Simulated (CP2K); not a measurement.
# CH4F2NSi (SMILES F[C](F)N[SiH3]), step by step

Wanted: energy and forces (GFN2-xTB), then energy and gradient, then energy and forces, then energy and forces, then energy and forces, then energy and forces of CH4F2NSi. 

Program for the calculation: CP2K 2026.2.

2 further runs of the same task are left out: 1 that didn't finish, 1 set aside as unsound or not needed.

### 1 The molecule

The species is CH4F2NSi (9 atoms), meant as a doublet with charge 0. SMILES: `F[C](F)N[SiH3]`. One bond was lengthened or shortened from a relaxed shape.

Bond lengths: F1–C2 1.357 Å, C2–F3 1.349 Å, C2–N4 1.362 Å, N4–Si5 1.750 Å, N4–H6 1.007 Å, Si5–H7 1.460 Å, Si5–H8 1.459 Å, Si5–H9 1.316 Å. Some angles: F1–C2–F3 108.8°, F1–C2–N4 116.3°, F3–C2–N4 115.0°, C2–N4–Si5 124.9°, C2–N4–H6 112.5°, Si5–N4–H6 122.4°, N4–Si5–H7 107.0°, N4–Si5–H8 101.3°, N4–Si5–H9 109.8°, H7–Si5–H8 113.8°.

### 2 Energy and forces at GFN2-xTB (run 1)

The input, molecule.xyz:

```xyz
9

F     -1.982180    -0.659424     1.570729
C     -1.278450     0.164536     0.753449
F     -0.764580     1.172526     1.488479
N     -0.398590    -0.434564    -0.095891
Si     1.200180     0.170826    -0.472281
H     -0.729580    -1.325404    -0.428271
H      1.032800     1.529166    -0.981651
H      1.637310    -0.787024    -1.482471
H      1.947150     0.157740     0.610860
```

The input, calc.inp:

```
&GLOBAL
  PROJECT calc
  RUN_TYPE ENERGY_FORCE
  PRINT_LEVEL MEDIUM
&END GLOBAL

&FORCE_EVAL
  METHOD QS
  &DFT
    MULTIPLICITY 2
    UKS T
    ! Quickstep
    &QS
      METHOD XTB
      EPS_DEFAULT 1.0E-10
      &XTB
        GFN_TYPE TBLITE
        &TBLITE
          METHOD GFN2
        &END TBLITE
        CHECK_ATOMIC_CHARGES F
      &END XTB
    &END QS
    &POISSON
      PERIODIC NONE
      POISSON_SOLVER ANALYTIC
    &END POISSON
    &SCF
      SCF_GUESS ATOMIC
      EPS_SCF 1.0E-06
      MAX_SCF 150
      ADDED_MOS 2
      &DIAGONALIZATION
        ALGORITHM STANDARD
      &END DIAGONALIZATION
      &MIXING
        METHOD DIRECT_P_MIXING
        ALPHA 0.4
      &END MIXING
      &SMEAR ON
        METHOD FERMI_DIRAC
        ELECTRONIC_TEMPERATURE [K] 300
      &END SMEAR
    &END SCF
    &PRINT
      &MOMENTS
        PERIODIC F
        REFERENCE COM
        MAX_MOMENT 1
      &END MOMENTS
      &MO ON
        ENERGIES T
        OCCUPATION_NUMBERS T
        NDIGITS 6
        &EACH
          QS_SCF 0
        &END EACH
        ADD_LAST NUMERIC
      &END MO
      &HIRSHFELD OFF
      &END HIRSHFELD
    &END PRINT
  &END DFT
  ! structure
  &SUBSYS
    &CELL
      ABC 19.9 18.9 19.1
      PERIODIC NONE
    &END CELL
    &TOPOLOGY
      COORD_FILE_NAME molecule.xyz
      COORD_FILE_FORMAT XYZ
      &CENTER_COORDINATES
      &END CENTER_COORDINATES
    &END TOPOLOGY
  &END SUBSYS
  &PRINT
    &FORCES ON
    &END FORCES
  &END PRINT
&END FORCE_EVAL
```

Run with:

```sh
$ OMP_NUM_THREADS=1 cp2k.psmp calc.inp > calc.out
```

Output:

```text
CP2K| version string:                                       CP2K version 2026.2
[...]
 GLOBAL| Method name                                                        CP2K
[...]
 GLOBAL| Run type                                                   ENERGY_FORCE
[...]
                             - Atoms:                                          9
[...]
                             - Spherical basis functions:                     29
[...]
 Number of electrons:                                                         16
[...]
  *** SCF run converged in    14 steps ***
[...]
  Fermi energy:                                                -0.31831030242483
[...]
 ENERGY| Total FORCE_EVAL ( QS ) energy [hartree]            -18.256632575510878
 FORCES| Atomic forces [hartree/bohr]
 FORCES|   Atom     x               y               z               |f|
 FORCES|      1 -5.57468667E-04 -5.46315179E-04  5.26701533E-04   9.41618869E-04
 FORCES|      2 -4.67084384E-04  7.38743991E-04  3.45848945E-05   8.74703733E-04
 FORCES|      3  2.86178331E-04  4.41429997E-04  2.79826368E-04   5.95870183E-04
 FORCES|      4 -2.86590259E-04 -1.44878232E-03 -8.79480374E-04   1.71889206E-03
 FORCES|      5 -5.20568354E-02  1.14096797E-03 -7.55490881E-02   9.17544584E-02
 FORCES|      6 -1.58096525E-04  2.18235086E-04 -3.03227574E-04   4.05669848E-04
 FORCES|      7 -6.10805176E-04  6.10894130E-04 -1.60076928E-03   1.81899338E-03
 FORCES|      8 -4.10840866E-04 -1.48749970E-04 -1.29951289E-03   1.37100347E-03
 FORCES|      9  5.42615429E-02 -1.00642371E-03  7.87909654E-02   9.56731110E-02
 FORCES| Sum     6.93889390E-18  1.10805462E-16  4.16333634E-17
 FORCES| Total atomic force                                       1.18572069E-16
[...]
```

Run time: 0.24 s. Hardware: 1 thread of Arm Neoverse V2, shared host.

### 3 Energy and forces at GFN2-xTB (run 2)

The input, molecule.xyz:

```xyz
9

F     -2.023678    -0.658697     1.510554
C     -1.319948     0.165263     0.693274
F     -0.806078     1.173253     1.428304
N     -0.440088    -0.433837    -0.156066
Si     1.158682     0.171553    -0.532456
H     -0.771078    -1.324677    -0.488446
H      0.991302     1.529893    -1.041826
H      1.595812    -0.786297    -1.542646
H      1.947150     0.157740     0.610860
```

The input, qs.inp:

```
&GLOBAL
    PROJECT qs
    RUN_TYPE ENERGY_FORCE
    PRINT_LEVEL MEDIUM
&END GLOBAL
&FORCE_EVAL
    METHOD Quickstep
    &DFT
        CHARGE 0
        MULTIPLICITY 2
        UNRESTRICTED_KOHN_SHAM T
        # Quickstep
        &QS
            METHOD XTB
            EPS_DEFAULT 1.0E-10
            &XTB
                GFN_TYPE TBLITE
                &TBLITE
                    METHOD GFN2
                &END TBLITE
                CHECK_ATOMIC_CHARGES F
            &END XTB
        &END QS
        # cluster boundary conditions
        &POISSON
            PERIODIC NONE
            POISSON_SOLVER ANALYTIC
        &END POISSON
        &SCF
            SCF_GUESS ATOMIC
            EPS_SCF 1.0E-06
            MAX_SCF 150
            ADDED_MOS 2
            &DIAGONALIZATION
                ALGORITHM STANDARD
            &END DIAGONALIZATION
            &MIXING
                METHOD DIRECT_P_MIXING
                ALPHA 0.4
            &END MIXING
            &SMEAR ON
                METHOD FERMI_DIRAC
                ELECTRONIC_TEMPERATURE [K] 300
            &END SMEAR
        &END SCF
        # extra output
        &PRINT
            &MOMENTS
                PERIODIC F
                REFERENCE COM
                MAX_MOMENT 1
            &END MOMENTS
            &MO ON
                ENERGIES T
                OCCUPATION_NUMBERS T
                NDIGITS 6
                &EACH
                    QS_SCF 0
                &END EACH
                ADD_LAST NUMERIC
            &END MO
            &HIRSHFELD OFF
            &END HIRSHFELD
        &END PRINT
    &END DFT
    # atoms, cell and kinds
    &SUBSYS
        # vacuum box
        &CELL
            ABC [angstrom] 20 18.9 19.1
            PERIODIC NONE
        &END CELL
        &TOPOLOGY
            COORD_FILE_NAME molecule.xyz
            COORD_FILE_FORMAT XYZ
            &CENTER_COORDINATES
            &END CENTER_COORDINATES
        &END TOPOLOGY
    &END SUBSYS
    # extra output
    &PRINT
        &FORCES ON
        &END FORCES
    &END PRINT
&END FORCE_EVAL
```

Run with:

```sh
$ OMP_NUM_THREADS=1 cp2k.psmp qs.inp > qs.out
```

Output:

```text
CP2K| version string:                                       CP2K version 2026.2
[...]
 GLOBAL| Method name                                                        CP2K
[...]
 GLOBAL| Run type                                                   ENERGY_FORCE
[...]
                             - Atoms:                                          9
[...]
                             - Spherical basis functions:                     29
[...]
 Number of electrons:                                                         16
[...]
  *** SCF run converged in    14 steps ***
[...]
  Fermi energy:                                                -0.31868586892790
[...]
 ENERGY| Total FORCE_EVAL ( QS ) energy [hartree]            -18.265295496167330
 FORCES| Atomic forces [hartree/bohr]
 FORCES|   Atom     x               y               z               |f|
 FORCES|      1 -5.71041193E-04 -5.26500451E-04  4.66126729E-04   9.05850372E-04
 FORCES|      2 -3.00566217E-04  8.20047156E-04  1.97176559E-04   8.95374773E-04
 FORCES|      3  1.38115606E-04  3.73023579E-04  1.89146383E-04   4.40453023E-04
 FORCES|      4  3.79499208E-04 -1.04182340E-03 -8.23496614E-04   1.38114529E-03
 FORCES|      5 -1.90294939E-02  5.19142070E-04 -2.73936492E-02   3.33587045E-02
 FORCES|      6 -7.09898165E-05  8.19140529E-05 -1.75855445E-04   2.06578323E-04
 FORCES|      7 -2.76954916E-04  2.40647122E-04 -7.78274302E-04   8.60421962E-04
 FORCES|      8 -1.91316709E-04 -3.74974772E-05 -6.17258673E-04   6.47314771E-04
 FORCES|      9  1.99227479E-02 -4.28952653E-04  2.89360845E-02   3.51339846E-02
 FORCES| Sum     5.55111512E-17 -6.72205347E-17 -3.46944695E-17
 FORCES| Total atomic force                                       9.38285373E-17
[...]
```

Run time: 0.24 s. Hardware: 1 thread of Arm Neoverse V2, shared host.

### 4 Energy and forces at GFN2-xTB (run 3)

The input, molecule.xyz:

```xyz
9

F     -2.065176    -0.657970     1.450380
C     -1.361446     0.165990     0.633100
F     -0.847576     1.173980     1.368130
N     -0.481586    -0.433110    -0.216240
Si     1.117184     0.172280    -0.592630
H     -0.812576    -1.323950    -0.548620
H      0.949804     1.530620    -1.102000
H      1.554314    -0.785570    -1.602820
H      1.947150     0.157740     0.610860
```

The input, gas.inp:

```
&GLOBAL
    PROJECT gas
    RUN_TYPE ENERGY_FORCE
    PRINT_LEVEL MEDIUM
&END

&FORCE_EVAL
    METHOD QUICKSTEP
    &DFT
        MULTIPLICITY 2
        UKS T
        &QS
            METHOD XTB
            EPS_DEFAULT 1.0E-10
            &XTB
                GFN_TYPE TBLITE
                &TBLITE
                    METHOD GFN2
                &END
                CHECK_ATOMIC_CHARGES F
            &END
        &END
        # no periodic images
        &POISSON
            PERIODIC NONE
            POISSON_SOLVER ANALYTIC
        &END
        &SCF
            SCF_GUESS ATOMIC
            EPS_SCF 1.0E-06
            MAX_SCF 150
            ADDED_MOS 2
            &DIAGONALIZATION
                ALGORITHM STANDARD
            &END
            &MIXING
                METHOD DIRECT_P_MIXING
                ALPHA 0.4
            &END
            &SMEAR ON
                METHOD FERMI_DIRAC
                ELECTRONIC_TEMPERATURE [K] 300
            &END
        &END
        # extra output
        &PRINT
            &MOMENTS
                PERIODIC F
                REFERENCE COM
                MAX_MOMENT 1
            &END
            &MO ON
                ENERGIES T
                OCCUPATION_NUMBERS T
                NDIGITS 6
                &EACH
                    QS_SCF 0
                &END
                ADD_LAST NUMERIC
            &END
            &HIRSHFELD OFF
            &END
        &END
    &END
    # atoms, cell and kinds
    &SUBSYS
        &CELL
            ABC 20 18.9 19.1
            PERIODIC NONE
        &END
        &TOPOLOGY
            COORD_FILE_NAME molecule.xyz
            COORD_FILE_FORMAT XYZ
            &CENTER_COORDINATES
            &END
        &END
    &END
    &PRINT
        &FORCES ON
        &END
    &END
&END
```

Run with:

```sh
$ OMP_NUM_THREADS=1 cp2k.psmp -i gas.inp -o gas.out
```

Output:

```text
CP2K| version string:                                       CP2K version 2026.2
[...]
 GLOBAL| Method name                                                        CP2K
[...]
 GLOBAL| Run type                                                   ENERGY_FORCE
[...]
                             - Atoms:                                          9
[...]
                             - Spherical basis functions:                     29
[...]
 Number of electrons:                                                         16
[...]
  *** SCF run converged in    14 steps ***
[...]
  Fermi energy:                                                -0.31920572596693
[...]
 ENERGY| Total FORCE_EVAL ( QS ) energy [hartree]            -18.267497182135678
 FORCES| Atomic forces [hartree/bohr]
 FORCES|   Atom     x               y               z               |f|
 FORCES|      1 -5.73639843E-04 -4.83079048E-04  3.73779079E-04   8.37937250E-04
 FORCES|      2 -1.40428815E-04  8.79980871E-04  4.16509266E-04   9.83649609E-04
 FORCES|      3 -1.67349120E-05  2.91267472E-04  6.70464055E-05   2.99352665E-04
 FORCES|      4  9.62805601E-04 -6.46991022E-04 -7.80787580E-04   1.39829226E-03
 FORCES|      5 -2.81367695E-04  1.52985139E-04  6.76951868E-05   3.27345187E-04
 FORCES|      6  1.98640026E-06 -7.08196575E-05 -4.82835032E-05   8.57360272E-05
 FORCES|      7  2.80436347E-05 -4.13950023E-05 -1.72892588E-05   5.29047270E-05
 FORCES|      8  2.65801087E-05  1.67860425E-05 -2.61429207E-05   4.08867424E-05
 FORCES|      9 -7.24447897E-06 -9.87347951E-05 -5.25266747E-05   1.12071824E-04
 FORCES| Sum     1.05845237E-16  2.98440201E-16  1.19330002E-17
 FORCES| Total atomic force                                       3.16878784E-16
[...]
```

Wall time 0.24 s (1 thread of Arm Neoverse V2, shared host).

[end of part 1 of 2]
